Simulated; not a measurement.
# Mg5CdSe6: one candidate of a structure search, part 4 of 4

The task: take a trial cell of Mg5CdSe6 to zero force and stress.

DFT PBE, scalar-relativistic, plane waves, PAW.

### 5 Changed: ecutrho_ratio 12, mp_grid.grid [18, 18, 3]

input.yaml reads:

```yaml
crystal:
  lattice:
    - [3.9236653785, 0.0, 0.0]
    - [-1.9618326893, 3.3979938938, 0.0]
    - [0.0, 0.0, 19.2384149616]
  atoms:
    - { symbol: Mg, position: [0.3333333333, 0.6666666667, 0.8293234876] }
    - { symbol: Mg, position: [0.6666666667, 0.3333333333, 0.6646535316] }
    - { symbol: Mg, position: [0.0, 0.0, 0.5] }
    - { symbol: Mg, position: [0.3333333333, 0.6666666667, 0.3353464684] }
    - { symbol: Mg, position: [0.6666666667, 0.3333333333, 0.1706765124] }
    - { symbol: Cd, position: [0.0, 0.0, 0.0] }
    - { symbol: Se, position: [0.0, 0.0, 0.7469144775] }
    - { symbol: Se, position: [0.3333333333, 0.6666666667, 0.5823128204] }
    - { symbol: Se, position: [0.6666666667, 0.3333333333, 0.4176871796] }
    - { symbol: Se, position: [0.0, 0.0, 0.2530855225] }
    - { symbol: Se, position: [0.3333333333, 0.6666666667, 0.0890587343] }
    - { symbol: Se, position: [0.6666666667, 0.3333333333, 0.9109412657] }
basis:
  ecutwfc: 420
  ecutrho_ratio: 12
kpoints:
  mp_grid: { grid: [18, 18, 3] }
hamiltonian:
  xc: pbe
scf:
  occupations: { method: gaussian, width: 0.02 }
output:
  forces: true
  eigenvalues: true
  stress: true
```

Run with:

```bash
dft run input.yaml --threads 1 --pin off --max-ram 2560MiB --backend cpu --events-out ev --progress --plain --runs-dir out
```

The program printed (excerpt; [...] marks lines left out):

```text
Warning: RAYON_NUM_THREADS=1 ignored (pool sized by the plan → 1); use --threads N
[...]
Pseudopotentials: kind: paw
Pseudopotential: Mg, paw, valence charge 10, recommended cutoff 420 eV (normal), Mg.paw
Pseudopotential: Cd, paw, valence charge 20, recommended cutoff 420 eV (normal), Cd.paw
Pseudopotential: Se, paw, valence charge 16, recommended cutoff 420 eV (normal), Se.paw
Functional definition: PBE
[...]
Crystal: 12 atoms, lattice volume = 256.498 Å³
[...]
  atom   5  Mg    -0.00000000     0.00000000    -0.00011670
  atom   6  Cd    -0.00000000     0.00000000     0.00000000
  atom   7  Se     0.00000000     0.00000000     0.00011811
  atom   8  Se     0.00000000    -0.00000000     0.00003293
[...]
--- Stress (GPa, compression-positive) ---
       -0.006217       0.000000      -0.000000
        0.000000      -0.006217       0.000000
       -0.000000       0.000000      -0.009942
  P = ⅓ Tr σ = -0.0075 GPa (-0.075 kbar)
--- Band table (eV; the first three rows and the last of 101) ---
[...]
```

Wall time 3.4 min (1 thread of Intel Xeon at 2.50GHz (Skylake/Cascade Lake), shared host); peak memory 2.1 GiB.

| run | ending | energy change | pressure (GPa) | gap (eV) | force (eV/Å) | cycles | time |
| --- | --- | --- | --- | --- | --- | --- | --- |
| step 4 | converged | 0 | 0.0 | 1.10 | 0.00 | - | 6.3 min |
| variant | converged | 0.0 meV/atom | 0.0 | 1.10 | 0.00 | 7 | 3.4 min |

Changing the numerical grids and k-point mesh leaves the energy as it was (0.0 meV/atom).

### 6 Summary of results

What follows sums up all 4 parts. Changes of volume or cell count from the first structure of part 1.

| quantity | value |
| --- | --- |
| symmetry at the end (tolerance 0.02 Å) | space group P-3m1 (No. 164) |
| conventional cell | a = 3.924 Å, b = 3.924 Å, c = 19.238 Å, α = 90.00°, β = 90.00°, γ = 120.00° |
| volume | 21.37 Å³/atom |
| energy over the elements | -1.11 eV/atom |
| gap on the mesh | 1.10 eV |

**Reading.** The space group P-3m1 (No. 164) is kept, and the volume per atom shrinks by 7.9 % from the first guess. A negative formation energy is needed for stability but isn't enough; other structures and compounds were not set against it here. No finished test with a distortion of lower symmetry is shown, so the end may be a saddle point.
